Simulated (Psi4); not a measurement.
**Mg2O2 ((MgO)2 ring): M06-2X/def2-SVPD**

What is the vertical electron affinity of Mg2O2 ((MgO)2 ring) at M06-2X/def2-SVPD? 

Program for the calculation: Psi4 1.11.

2 further runs of the same task are left out: 2 set aside as unsound or not needed.

## (1) The structure to begin with

Mg2O2 has 4 atoms, charge 0, and is taken as a singlet. Geometry: a GFN2-xTB relaxation, a rough one for these elements and not checked as a minimum.

Bond lengths: Mg1–O2 1.849 Å, O2–Mg3 1.852 Å, Mg1–O4 1.852 Å, Mg3–O4 1.849 Å. Angles: Mg1–O2–Mg3 87.1°, O2–Mg1–O4 92.9°, O2–Mg3–O4 92.9°, Mg1–O4–Mg3 87.1°.

## (2) Energy and forces at M06-2X/def2-SVPD

job.json reads:

```json
{
  "schema_name": "qcschema_input",
  "schema_version": 1,
  "molecule": {
    "schema_name": "qcschema_molecule",
    "schema_version": 2,
    "symbols": ["Mg", "O", "Mg", "O"],
    "geometry": [-1.20827199, -1.32127761, -1.6124844, 2.18433443, -0.64885636, -1.11036528, 1.20834758, 1.32144768, 1.61238992, -2.18441002, 0.64868629, 1.11047866],
    "molecular_charge": 0,
    "molecular_multiplicity": 1,
    "fix_symmetry": "c1",
    "fix_com": true,
    "fix_orientation": true
  },
  "driver": "gradient",
  "model": {
    "method": "m06-2x",
    "basis": "def2-SVPD"
  },
  "keywords": {
    "puream": true,
    "e_convergence": 1e-09,
    "d_convergence": 1e-08,
    "scf_type": "pk",
    "dft_radial_points": 99,
    "dft_spherical_points": 590,
    "scf_properties": ["DIPOLE", "MAYER_INDICES", "MULLIKEN_CHARGES"]
  }
}
```

Command:

```console
psi4 --qcschema job.json -n 1 --memory 1600MB
```

stdout:

```text
[...]
  Running in c1 symmetry.
[...]
  Nuclear repulsion =  152.302873813681913
[...]
  Multiplicity = 1
[...]
  Nalpha       = 20
  Nbeta        = 20
[...]
    Number of basis functions: 88
[...]
   @RKS iter   1:  -549.53682407083124   -4.90330e-01   1.46079e-02 ADIIS/DIIS
[...]
   @RKS iter  12:  -550.29878529241273   -1.14824e-11   2.93384e-09 DIIS
[...]
    Orbital Energies [Eh]
    ---------------------
    Doubly Occupied:
       1A    -47.553925     2A    -47.553805     3A    -19.509261
       4A    -19.509249     5A     -3.310326     6A     -3.310031
       7A     -2.003900     8A     -2.003609     9A     -2.003344
      10A     -2.000783    11A     -1.999433    12A     -1.998830
      13A     -0.887283    14A     -0.865244    15A     -0.325367
      16A     -0.320800    17A     -0.292475    18A     -0.288576
      19A     -0.252038    20A     -0.249457
[...]
  @RKS Final Energy:  -550.29878529241273
   => Energetics <=
    Nuclear Repulsion Energy =            152.3028738136819129
    One-Electron Energy =               -1073.0867580173799070
    Two-Electron Energy =                 394.4498960859732506
    DFT Exchange-Correlation Energy =     -23.9647971746880408
    Empirical Dispersion Energy =           0.0000000000000000
    VV10 Nonlocal Energy =                  0.0000000000000000
    Total Energy =                       -550.2987852924127310
[...]
 Multipole Moments:
 ------------------------------------------------------------------------------------
     Multipole            Electronic (a.u.)      Nuclear  (a.u.)        Total (a.u.)
 ------------------------------------------------------------------------------------
 L = 1.  Multiply by 2.5417464519 to convert [e a0] to [Debye]
 Dipole X            :         -0.0001324            0.0003024            0.0001700
 Dipole Y            :         -0.0003656            0.0006803            0.0003146
 Dipole Z            :          0.0000391           -0.0002267           -0.0001877
 Magnitude           :                                                    0.0004039
[...]
  Mulliken Charges: (a.u.)
   Center  Symbol    Alpha    Beta     Spin     Total
       1    MG     5.30985  5.30985  0.00000  1.38031
       2     O     4.69015  4.69015  0.00000 -1.38030
       3    MG     5.30988  5.30988  0.00000  1.38025
       4     O     4.69013  4.69013  0.00000 -1.38025
   Total alpha = 20.00000, Total beta = 20.00000, Total charge = -0.00000
  Mayer Bond Indices:
[...]
  -Total Gradient:
     Atom            X                  Y                   Z
    ------   -----------------  -----------------  -----------------
       1       -0.010836787294    -0.012442227757    -0.015254475168
       2       -0.021886674079     0.006155433368     0.010678699311
       3        0.010865402871     0.012456350177     0.015251187473
       4        0.021858033093    -0.006170083742    -0.010675037787
[...]
```

The result, in JSON:

```text
{
 "driver": "gradient",
 "model": {
  "method": "m06-2x",
  "basis": "def2-SVPD"
 },
 "success": true,
 "return_result": [-0.010836787293914567, -0.012442227756735025, -0.015254475167934822, -0.02188667407933261, 0.0061554333678543825, 0.010678699311209069, 0.010865402870785343, 0.012456350176597734, 0.015251187473335006, 0.021858033092516563, -0.006170083742416817, -0.010675037787166487],
 "properties": {
  "calcinfo_nbasis": 88,
  "calcinfo_nmo": 88,
  "calcinfo_nalpha": 20,
  "calcinfo_nbeta": 20,
  "calcinfo_natom": 4,
  "nuclear_repulsion_energy": 152.3028738136819,
  "return_energy": -550.2987852924127,
  "return_gradient": [-0.010836787293914567, -0.012442227756735025, -0.015254475167934822, -0.02188667407933261, 0.0061554333678543825, 0.010678699311209069, 0.010865402870785343, 0.012456350176597734, 0.015251187473335006, 0.021858033092516563, -0.006170083742416817, -0.010675037787166487],
  "scf_one_electron_energy": -1073.08675801738,
  "scf_two_electron_energy": 394.44989608597325,
  "scf_xc_energy": -23.96479717468804,
  "scf_dipole_moment": [0.00016996375476507897, 0.0003146336575101383, -0.00018766363745575942],
  "scf_total_energy": -550.2987852924127,
  "scf_total_gradient": [-0.010836787293914567, -0.012442227756735025, -0.015254475167934822, -0.02188667407933261, 0.0061554333678543825, 0.010678699311209069, 0.010865402870785343, 0.012456350176597734, 0.015251187473335006, 0.021858033092516563, -0.006170083742416817, -0.010675037787166487],
  "scf_iterations": 12
 }
}
```

Wall time 15 s (1 thread of Intel Xeon 6975P-C (Granite Rapids), shared host); peak memory 0.97 GiB.

## (3) The doublet anion: a single-point energy at UM06-2X/def2-SVPD

job.in reads:

```
memory 1600 mb

molecule geom {
  -1 2
  Mg    -0.639390    -0.699190    -0.853290
  O      1.155900    -0.343360    -0.587580
  Mg     0.639430     0.699280     0.853240
  O     -1.155940     0.343270     0.587640
  symmetry c1
}

set {
  reference uks
  puream true
  e_convergence 1e-09
  d_convergence 1e-08
  scf_type pk
  dft_radial_points 99
  dft_spherical_points 590
  maxiter 200
}

E, wfn = energy('m06-2x/def2-SVPD', return_wfn=True)
oeprop(wfn, 'WIBERG_LOWDIN_INDICES', 'MULLIKEN_CHARGES', 'DIPOLE', title='M06-2X')
```

Command:

```console
psi4 job.in job.out -n 1
```

job.out:

```text
[...]
  Running in c1 symmetry.
[...]
  Nuclear repulsion =  152.302873836221238
[...]
  Multiplicity = 2
[...]
  Nalpha       = 21
  Nbeta        = 20
[...]
    Number of basis functions: 88
[...]
   @UKS iter   1:  -549.43879558895674   -3.92301e-01   1.52233e-02 DIIS/ADIIS
[...]
   @UKS iter  17:  -550.34806971574585   -4.43379e-12   6.98352e-09 DIIS
[...]
   @S^2 Observed:                7.670236599E-01
[...]
    Orbital Energies [Eh]
    ---------------------
    Alpha Occupied:
       1A    -47.351383     2A    -47.351264     3A    -19.352656
       4A    -19.352645     5A     -3.109586     6A     -3.109263
       7A     -1.803578     8A     -1.802443     9A     -1.802148
      10A     -1.800300    11A     -1.799216    12A     -1.798561
      13A     -0.726422    14A     -0.705097    15A     -0.167164
      16A     -0.156258    17A     -0.128625    18A     -0.122223
      19A     -0.094328    20A     -0.092660    21A     -0.015376
    Alpha Virtual:
      22A      0.075447    23A      0.136365    24A      0.141438
      25A      0.142757    26A      0.153218    27A      0.154731
[...]
  @UKS Final Energy:  -550.34806971574585
   => Energetics <=
    Nuclear Repulsion Energy =            152.3028738362212380
    One-Electron Energy =               -1080.3143582778463951
    Two-Electron Energy =                 401.7039724108072960
    DFT Exchange-Correlation Energy =     -24.0405576849279790
    Empirical Dispersion Energy =           0.0000000000000000
    VV10 Nonlocal Energy =                  0.0000000000000000
    Total Energy =                       -550.3480697157458508
[...]
 Multipole Moments:
 ------------------------------------------------------------------------------------
     Multipole            Electronic (a.u.)      Nuclear  (a.u.)        Total (a.u.)
 ------------------------------------------------------------------------------------
 L = 1.  Multiply by 2.5417464519 to convert [e a0] to [Debye]
 Dipole X            :         -0.0000500            0.0000002           -0.0000498
 Dipole Y            :         -0.0000532            0.0000005           -0.0000527
 Dipole Z            :         -0.0003378           -0.0000003           -0.0003381
 Magnitude           :                                                    0.0003458
[...]
  Mulliken Charges: (a.u.)
   Center  Symbol    Alpha    Beta     Spin     Total
       1    MG     5.84214  5.22895  0.61319  0.92891
       2     O     4.65785  4.77106 -0.11321 -1.42891
       3    MG     5.84219  5.22896  0.61323  0.92885
       4     O     4.65783  4.77104 -0.11321 -1.42886
   Total alpha = 21.00000, Total beta = 20.00000, Total charge = -1.00000
  Wiberg Bond Indices using Orthogonal Lowdin Orbitals:
  Total Bond Index:
  Irrep: 1 Size: 4 x 4
[...]
```

Wall time 24 s (1 thread of Intel Xeon 6975P-C (Granite Rapids), shared host); peak memory 0.97 GiB.

## (4) Summary of results

At M06-2X/def2-SVPD:

| quantity | value |
| --- | --- |
| singlet Mg2O2: total energy | -550.29879 Eh |
| singlet Mg2O2: dipole moment | 0.00 D |
| singlet Mg2O2: HOMO energy | -6.79 eV |
| singlet Mg2O2: LUMO energy | -1.95 eV |
| singlet Mg2O2: HOMO–LUMO gap | 4.84 eV |
| singlet Mg2O2: largest force on an atom | 1.292 eV/Å |
| doublet anion: total energy | -550.34807 Eh |
| doublet anion: HOMO energy (highest over α and β) | -0.42 eV |
| doublet anion: LUMO energy (lowest over α and β) | 0.73 eV |
| doublet anion: ⟨S²⟩ | 0.767 |
| vertical electron affinity (to the doublet anion) | 1.341 eV |

What this shows: At fixed nuclei the extra electron is bound by 1.34 eV (31 kcal/mol). The largest force (singlet Mg2O2) is 1.29 eV/Å: the shape isn't a stationary point for this species at this level. Mulliken charges (doublet anion) run from -1.43 on O2 to +0.93 on Mg1; in a basis this large or diffuse they mean little.
